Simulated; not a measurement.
# Cu2SnHgS4 (database structure): how the settings move a single-point run

Question: which choices in the input matter for Cu2SnHgS4 (database structure)?

Computed with an electronic-structure code (reference: DFT r2SCAN, plane waves, PAW, scalar-relativistic, collinear spin, unless a step's input says otherwise).

1 further run of the same task is left out (set aside as unsound or not needed).

### Step 1. The structure to begin with

It takes space group I-42m (No. 121, tetragonal). The conventional cell has a = 5.602 Å, b = 5.602 Å, c = 10.903 Å, α = 90.00°, β = 90.00°, γ = 90.00°. Around Hg (site symmetry -42m) lie 4 S at 2.54 Å. Sn (site symmetry -42m) is surrounded by 4 S at 2.42 Å. Cu (site symmetry -4) is surrounded by 4 S at 2.34 Å. S (site symmetry m) has 2 Cu at 2.34 Å and 1 Sn at 2.42 Å and 1 Hg at 2.54 Å as nearest neighbours.

As a file:

```
Hg Sn Cu S
1.0
    -2.80100    2.80100    5.45160
     2.80100   -2.80100    5.45160
     2.80100    2.80100   -5.45160
Hg Sn Cu S
1 1 2 4
Direct
  0.00000 0.00000 0.00000
  0.50000 0.50000 0.00000
  0.25000 0.75000 0.50000
  0.75000 0.25000 0.50000
  0.60342 0.60342 0.48040
  0.39658 0.87698 0.00000
  0.12302 0.12302 0.51960
  0.87698 0.39658 0.00000
```

### Step 2. Baseline

The input, input.yaml:

```yaml
crystal:
  lattice:
    - [-2.80099711, 2.80099711, 5.45159838]
    - [2.80099711, -2.80099711, 5.45159838]
    - [2.80099711, 2.80099711, -5.45159838]
  atoms:
    - { symbol: Hg, position: [0.0, 0.0, 0.0] }
    - { symbol: Sn, position: [0.5, 0.5, 0.0] }
    - { symbol: Cu, position: [0.25, 0.75, 0.5] }
    - { symbol: Cu, position: [0.75, 0.25, 0.5] }
    - { symbol: S, position: [0.60342, 0.60342, 0.4804] }
    - { symbol: S, position: [0.39658, 0.87698, 0.0] }
    - { symbol: S, position: [0.12302, 0.12302, 0.5196] }
    - { symbol: S, position: [0.87698, 0.39658, 0.0] }
kpoints:
  mp_grid: { grid: [5, 5, 5], shift: [0, 0, 0] }
magnetization:
  spin_polarized: true
scf:
  occupations: { method: fermi_dirac }
hamiltonian:
  pseudopotentials: { kind: paw }
  xc: r2scan
basis:
  ecutwfc: 500
output:
  forces: true
  stress: true
  eigenvalues: true
```

On the command line:

```sh
> dft run input.yaml --threads 1 --pin off --max-ram 2560MiB --backend cpu --events-out ev --progress --plain --runs-dir out
```

### Step 3. Variant: starting moments, occupations.width 0.01, accuracy medium

The input, input.yaml:

```yaml
crystal:
  lattice:
    - [-2.80099711, 2.80099711, 5.45159838]
    - [2.80099711, -2.80099711, 5.45159838]
    - [2.80099711, 2.80099711, -5.45159838]
  atoms:
    - { symbol: Hg, position: [0.0, 0.0, 0.0], spin: 3.0 }
    - { symbol: Sn, position: [0.5, 0.5, 0.0], spin: 1.0 }
    - { symbol: Cu, position: [0.25, 0.75, 0.5], spin: 1.0 }
    - { symbol: Cu, position: [0.75, 0.25, 0.5], spin: 3.0 }
    - { symbol: S, position: [0.60342, 0.60342, 0.4804], spin: 1.0 }
    - { symbol: S, position: [0.39658, 0.87698, 0.0], spin: 1.0 }
    - { symbol: S, position: [0.12302, 0.12302, 0.5196], spin: 2.0 }
    - { symbol: S, position: [0.87698, 0.39658, 0.0], spin: 3.0 }
kpoints:
  mp_grid: { grid: [5, 5, 5], shift: [0, 0, 0] }
magnetization:
  spin_polarized: true
scf:
  occupations: { method: fermi_dirac, width: 0.01 }
hamiltonian:
  pseudopotentials: { kind: paw }
  xc: r2scan
basis:
  ecutwfc: 500
output:
  forces: true
  stress: true
  eigenvalues: true
accuracy: medium
```

### Step 4. Changing settings: mixing.algorithm broyden, mixing.beta 0.05

input.yaml: that of step 2 with these lines changed.

```diff
@@ -20,2 +20,3 @@
   occupations: { method: fermi_dirac }
+  mixing: { algorithm: broyden, beta: 0.05 }
 hamiltonian:
```

### Step 5. Variant: scf.algorithm density_mixing, xc_grid 2

input.yaml: that of step 2 with these lines changed.

```diff
@@ -20,2 +20,3 @@
   occupations: { method: fermi_dirac }
+  algorithm: density_mixing
 hamiltonian:
@@ -25,2 +26,3 @@
   ecutwfc: 500
+  xc_grid: 2
 output:
```

What does the calculation give? Wanted: for each run, ending; energy change; pressure; gap; force.

**Answer**, as computed:

```tsv
run	ending	energy change	pressure (GPa)	gap (eV)	force (eV/Å)	cycles	time
reference	converged	0	0.3	0.05	0.49	13	28 s
1: starting moments, occupations.width 0.01, accuracy medium	converged	+0.1 meV/atom (σ→0)	0.2	0.04	0.48	19	4 min
2: mixing.algorithm broyden, mixing.beta 0.05	converged	0.0 meV/atom	0.3	0.05	0.49	21	38 s
3: scf.algorithm density_mixing, xc_grid 2	converged	+0.1 meV/atom	0.3	0.05	0.49	13	26 s
```

Residual by cycle in the longest SCF loop of each run; runs are numbered as in the table. The quantity is the density residual dr2, in eV.

```tsv
cycle	reference	run 1	run 2	run 3
1	2.14	21.6	2.14	2.14
3	0.969	1.73	3.14	0.969
5	0.65	0.127	0.856	0.649
6	0.011	0.0552	0.29	0.011
8	0.0115	0.00133	0.0311	0.0115
10	7.8e-6	2.6e-4	0.0216	7.8e-6
12	1.6e-7	5.9e-6	0.00275	1.6e-7
14	-	1.2e-6	1.4e-4	-
16	-	4.0e-8	1.3e-5	-
17	-	2.2e-8	7.1e-6	-
19	-	3.3e-10	4.8e-7	-
21	-	-	8.6e-8	-
```

The pressure spans 0.2 to 0.3 GPa over the reference and the converged variants. Of the variants the dearest is «starting moments, occupations.width 0.01, accuracy medium» (4 min), the cheapest «scf.algorithm density_mixing, xc_grid 2» (26 s), on a shared host.

The reference has limits of its own: its mesh is coarse for a cell with so small a gap or none.

Time and hardware: 4 timed runs behind this (inputs of 8 atoms) needed 26 s to 4 min of wall time each, on one thread of Intel Xeon 6975P-C (Granite Rapids). The machines were shared, so the times are rough. The program was a development build.
